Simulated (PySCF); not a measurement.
# Ways to converge the SCF of I, part 2 of 2

PySCF 2.14.0; each run moves one setting of the base script, with the edits that it forces.

## (5) Convergence threshold 1e-13 hartree

Edit 3 changes convergence threshold: default → 1e-13 hartree.

File input.py:

```python
from pyscf import gto, dft

mol = gto.M(
    atom='I 0 0 0',
    basis='x2c-svpall',
    charge=0,
    spin=1,
    symmetry=True,
    verbose=4,
)
mf = dft.ROKS(mol, xc='b3pw91')
mf = mf.sfx2c1e()
mf.conv_tol = 1e-13
mf.kernel()
mf.analyze()
print('orbital energies (hartree):', mf.mo_energy[..., max(0, mol.nelec[1]-3):mol.nelec[0]+3].round(4))
```

Run with:

```
> OMP_NUM_THREADS=1 python input.py
```

The log of the run:

```text
[... 42 set-up lines left out, the same as in an earlier log ...]
SCF conv_tol = 1e-13
[... 24 set-up lines left out, the same as in an earlier log ...]
Set gradient conv threshold to 3.16228e-07
[... 1 set-up line left out, the same as in an earlier log ...]
init E= -7114.97453792994
HOMO (p-1) = -0.304186800713835  LUMO (s+0) = 0.194374689269624
cycle= 1 E= -7115.13766457698  delta_E= -0.163  |g|= 0.0617  |ddm|= 0.98
HOMO (p-1) = -0.262435415212602  LUMO (s+0) = 0.220416022158719
cycle= 2 E= -7115.13844249366  delta_E= -0.000778  |g|= 0.0339  |ddm|= 0.158
HOMO (p-1) = -0.271120850013936  LUMO (s+0) = 0.214266514169935
cycle= 3 E= -7115.13873089895  delta_E= -0.000288  |g|= 0.000658  |ddm|= 0.0568
HOMO (p-1) = -0.270985634683443  LUMO (s+0) = 0.214283267087489
cycle= 4 E= -7115.13873109319  delta_E= -1.94e-07  |g|= 6.58e-05  |ddm|= 0.0014
HOMO (p-1) = -0.27095543649514  LUMO (s+0) = 0.214300716457889
cycle= 5 E= -7115.13873109459  delta_E= -1.4e-09  |g|= 3.36e-06  |ddm|= 0.00013
HOMO (p-1) = -0.270957040601597  LUMO (s+0) = 0.214299623174555
cycle= 6 E= -7115.1387310946  delta_E= -5.46e-12  |g|= 6.15e-09  |ddm|= 6.97e-06
HOMO (p-1) = -0.270957037556258  LUMO (s+0) = 0.214299624538121
cycle= 7 E= -7115.1387310946  delta_E= -1.82e-12  |g|= 3.93e-10  |ddm|= 1.63e-08
HOMO (p-1) = -0.270957037647837  LUMO (s+0) = 0.214299624464167
cycle= 8 E= -7115.1387310946  delta_E= 1.82e-12  |g|= 2.1e-10  |ddm|= 7.1e-10
HOMO (p-1) = -0.270957037692046  LUMO (s+0) = 0.214299624432777
cycle= 9 E= -7115.1387310946  delta_E= -3.64e-12  |g|= 1.36e-10  |ddm|= 2.22e-10
HOMO (p-1) = -0.270957037727048  LUMO (s+0) = 0.214299624408937
cycle= 10 E= -7115.1387310946  delta_E=    0  |g|= 8.91e-11  |ddm|= 1.41e-10
HOMO (p-1) = -0.270957037765089  LUMO (s+0) = 0.214299624374455
Extra cycle  E= -7115.1387310946  delta_E= 3.64e-12  |g|= 2.81e-11  |ddm|= 4.36e-10
converged SCF energy = -7115.1387310946
**** SCF Summaries ****
Total Energy =                       -7115.138731094595641
Nuclear Repulsion Energy =               0.000000000000000
One-electron Energy =                -9750.279896166281105
Two-electron Energy =                 2635.141165071685464
Two-electron Coulomb Energy =         2818.479521971468785
DFT Exchange-Correlation Energy =     -183.338356899783292
Wave-function symmetry = SO3
occupancy for each irrep:    s+0  p-1  p+0  p+1  d-2  d-1  d+0  d+1  d+2
double occ                     5    3    4    4    2    2    2    2    2
single occ                     0    1    0    0    0    0    0    0    0
**** MO energy ****
                          Roothaan           | alpha              | beta
MO #1   (s+0 #1 ) energy= -1212.77531837416  | -1212.77597567847  | -1212.77466106986  occ= 2
MO #2   (s+0 #2 ) energy= -188.166296960433  | -188.16669163218   | -188.165902288686  occ= 2
MO #3   (p-1 #1 ) energy= -169.046289430526  | -169.047715499033  | -169.044863362019  occ= 2
MO #4   (p+1 #1 ) energy= -169.043856595316  | -169.04412198606   | -169.043591204573  occ= 2
MO #5   (p+0 #1 ) energy= -169.043850282542  | -169.044115673345  | -169.04358489174   occ= 2
MO #6   (s+0 #3 ) energy= -38.3467709439974  | -38.3474716850992  | -38.3460702028957  occ= 2
MO #7   (p-1 #2 ) energy= -32.1021077546187  | -32.1039641370102  | -32.1002513722272  occ= 2
MO #8   (p+1 #2 ) energy= -32.0945241350767  | -32.09489169398    | -32.0941565761735  occ= 2
MO #9   (p+0 #2 ) energy= -32.0945111565747  | -32.0948787159055  | -32.0941435972439  occ= 2
MO #10  (d-2 #1 ) energy= -22.6591319353863  | -22.6600182274133  | -22.6582456433594  occ= 2
MO #11  (d+2 #1 ) energy= -22.6591309666366  | -22.6600179369718  | -22.6582439963013  occ= 2
MO #12  (d-1 #1 ) energy= -22.6591240490575  | -22.6600103423715  | -22.6582377557435  occ= 2
MO #13  (d+0 #1 ) energy= -22.6555602579209  | -22.655998700286   | -22.6551218155558  occ= 2
MO #14  (d+1 #1 ) energy= -22.6537828283622  | -22.6539970161472  | -22.6535686405773  occ= 2
MO #15  (s+0 #4 ) energy= -6.88383718433175  | -6.88572277775955  | -6.88195159090404  occ= 2
MO #16  (p-1 #3 ) energy= -4.91107437232195  | -4.91544166512477  | -4.90670707951919  occ= 2
MO #17  (p+1 #3 ) energy= -4.8906865813938   | -4.89154891524584  | -4.88982424754175  occ= 2
MO #18  (p+0 #3 ) energy= -4.89067641426074  | -4.89153874670415  | -4.88981408181732  occ= 2
MO #19  (d-2 #2 ) energy= -1.96561319958825  | -1.96890474786388  | -1.96232165131262  occ= 2
MO #20  (d-1 #2 ) energy= -1.96560734905164  | -1.9688988829323   | -1.962315815171    occ= 2
MO #21  (d+2 #2 ) energy= -1.96552635150493  | -1.96891493025486  | -1.962137772755    occ= 2
MO #22  (d+0 #2 ) energy= -1.95385065955692  | -1.95546827396377  | -1.95223304515006  occ= 2
MO #23  (d+1 #2 ) energy= -1.94801876667897  | -1.94875177305583  | -1.94728576030211  occ= 2
MO #24  (s+0 #5 ) energy= -0.688958245735783 | -0.707039387888028 | -0.670877103583625 occ= 2
MO #25  (p+0 #4 ) energy= -0.280340551099269 | -0.287214875964378 | -0.273466226234164 occ= 2
MO #26  (p+1 #4 ) energy= -0.280338993712053 | -0.287213363364161 | -0.273464624059914 occ= 2
MO #27  (p-1 #4 ) energy= -0.270957037765089 | -0.330578951545251 | -0.211335123985673 occ= 1
MO #28  (s+0 #6 ) energy= 0.214299624374455  | 0.206517205338211  | 0.22208204341071   occ= 0
MO #29  (d-1 #3 ) energy= 0.335379328601417  | 0.316640858027103  | 0.354117799175726  occ= 0
MO #30  (d-2 #3 ) energy= 0.33538161587318   | 0.316643004664231  | 0.354120227082131  occ= 0
MO #31  (d+2 #3 ) energy= 0.338014168309366  | 0.316997219641029  | 0.359031116977701  occ= 0
MO #32  (d+0 #3 ) energy= 0.346594594714584  | 0.337134867064738  | 0.356054322364424  occ= 0
MO #33  (d+1 #3 ) energy= 0.350887014648408  | 0.34720680058435   | 0.354567228712463  occ= 0
MO #34  (p-1 #5 ) energy= 0.497124548934518  | 0.478162872756355  | 0.516086225113452  occ= 0
MO #35  (p+0 #5 ) energy= 0.513669870741748  | 0.509778484237234  | 0.517561257246269  occ= 0
MO #36  (p+1 #5 ) energy= 0.513670762491528  | 0.50977935156741   | 0.517562173415653  occ= 0
 ** Mulliken pop on meta-lowdin orthogonal AOs  **
 ** Mulliken pop  **
pop of  0 I 1s            2.00000
pop of  0 I 2s            2.00000
pop of  0 I 3s            2.00000
pop of  0 I 4s            2.00000
pop of  0 I 5s            1.99774
pop of  0 I 6s            0.00226
pop of  0 I 2px           2.00000
pop of  0 I 2py           2.00000
pop of  0 I 2pz           2.00000
pop of  0 I 3px           2.00000
pop of  0 I 3py           2.00000
pop of  0 I 3pz           2.00000
pop of  0 I 4px           2.00000
pop of  0 I 4py           2.00000
pop of  0 I 4pz           2.00000
pop of  0 I 5px           1.99956
pop of  0 I 5py           0.99909
pop of  0 I 5pz           1.99956
pop of  0 I 6px           0.00044
pop of  0 I 6py           0.00092
pop of  0 I 6pz           0.00044
pop of  0 I 3dxy          2.00000
pop of  0 I 3dyz          2.00000
pop of  0 I 3dz^2         2.00000
pop of  0 I 3dxz          2.00000
pop of  0 I 3dx2-y2       2.00000
pop of  0 I 4dxy          1.99999
pop of  0 I 4dyz          1.99999
pop of  0 I 4dz^2         2.00000
pop of  0 I 4dxz          2.00000
pop of  0 I 4dx2-y2       2.00000
pop of  0 I 5dxy          0.00001
pop of  0 I 5dyz          0.00001
pop of  0 I 5dz^2         0.00000
pop of  0 I 5dxz          0.00000
pop of  0 I 5dx2-y2       0.00001
 ** Mulliken atomic charges  **
charge of    0I =      0.00000
Dipole moment(X, Y, Z, Debye):  0.00000,  0.00000,  0.00000
orbital energies (hartree): [-0.689  -0.2803 -0.2803 -0.271   0.2143  0.3354  0.3354]
```

Run time: 2.1 s. Hardware: 1 thread of Arm Neoverse V2, shared host.

Outcome: E(SCF) = -7115.138731 Eh (no change), 10 cycles.

## (6) All runs together

The summary covers parts 1 to 2.

| run | E(SCF) (hartree) | from base (eV) | cycles |
| --- | --- | --- | --- |
| base | -7115.138731 | 0 | 6 |
| convergence threshold 1e-11 hartree | -7115.138731 | 0.0000 | 6 |
| convergence threshold 1e-16 hartree | -7115.138731 | 0.0000 | 10 |
| convergence threshold 1e-13 hartree | -7115.138731 | 0.0000 | 10 |

Wall time on 1 thread of Arm Neoverse V2, shared host, start-up included: base 1.7 s; convergence threshold 1e-11 hartree 1.7 s; convergence threshold 1e-16 hartree 2.1 s; convergence threshold 1e-13 hartree 2.1 s.

Distance from each run's final energy (log10 hartree) by cycle:

| run | cycle 1 | cycle 2 | cycle 3 | cycle 5 | cycle 8 | cycle 12 |
| --- | --- | --- | --- | --- | --- | --- |
| base | -3.0 | -3.5 | -6.7 | < -11 | done | done |
| convergence threshold 1e-11 hartree | -3.0 | -3.5 | -6.7 | < -11 | done | done |
| convergence threshold 1e-16 hartree | -3.0 | -3.5 | -6.7 | -11.0 | < -11 | done |
| convergence threshold 1e-13 hartree | -3.0 | -3.5 | -6.7 | -11.0 | < -11 | done |

What this shows: With convergence threshold 1e-11 hartree or convergence threshold 1e-16 hartree or convergence threshold 1e-13 hartree the SCF ends at the base energy.
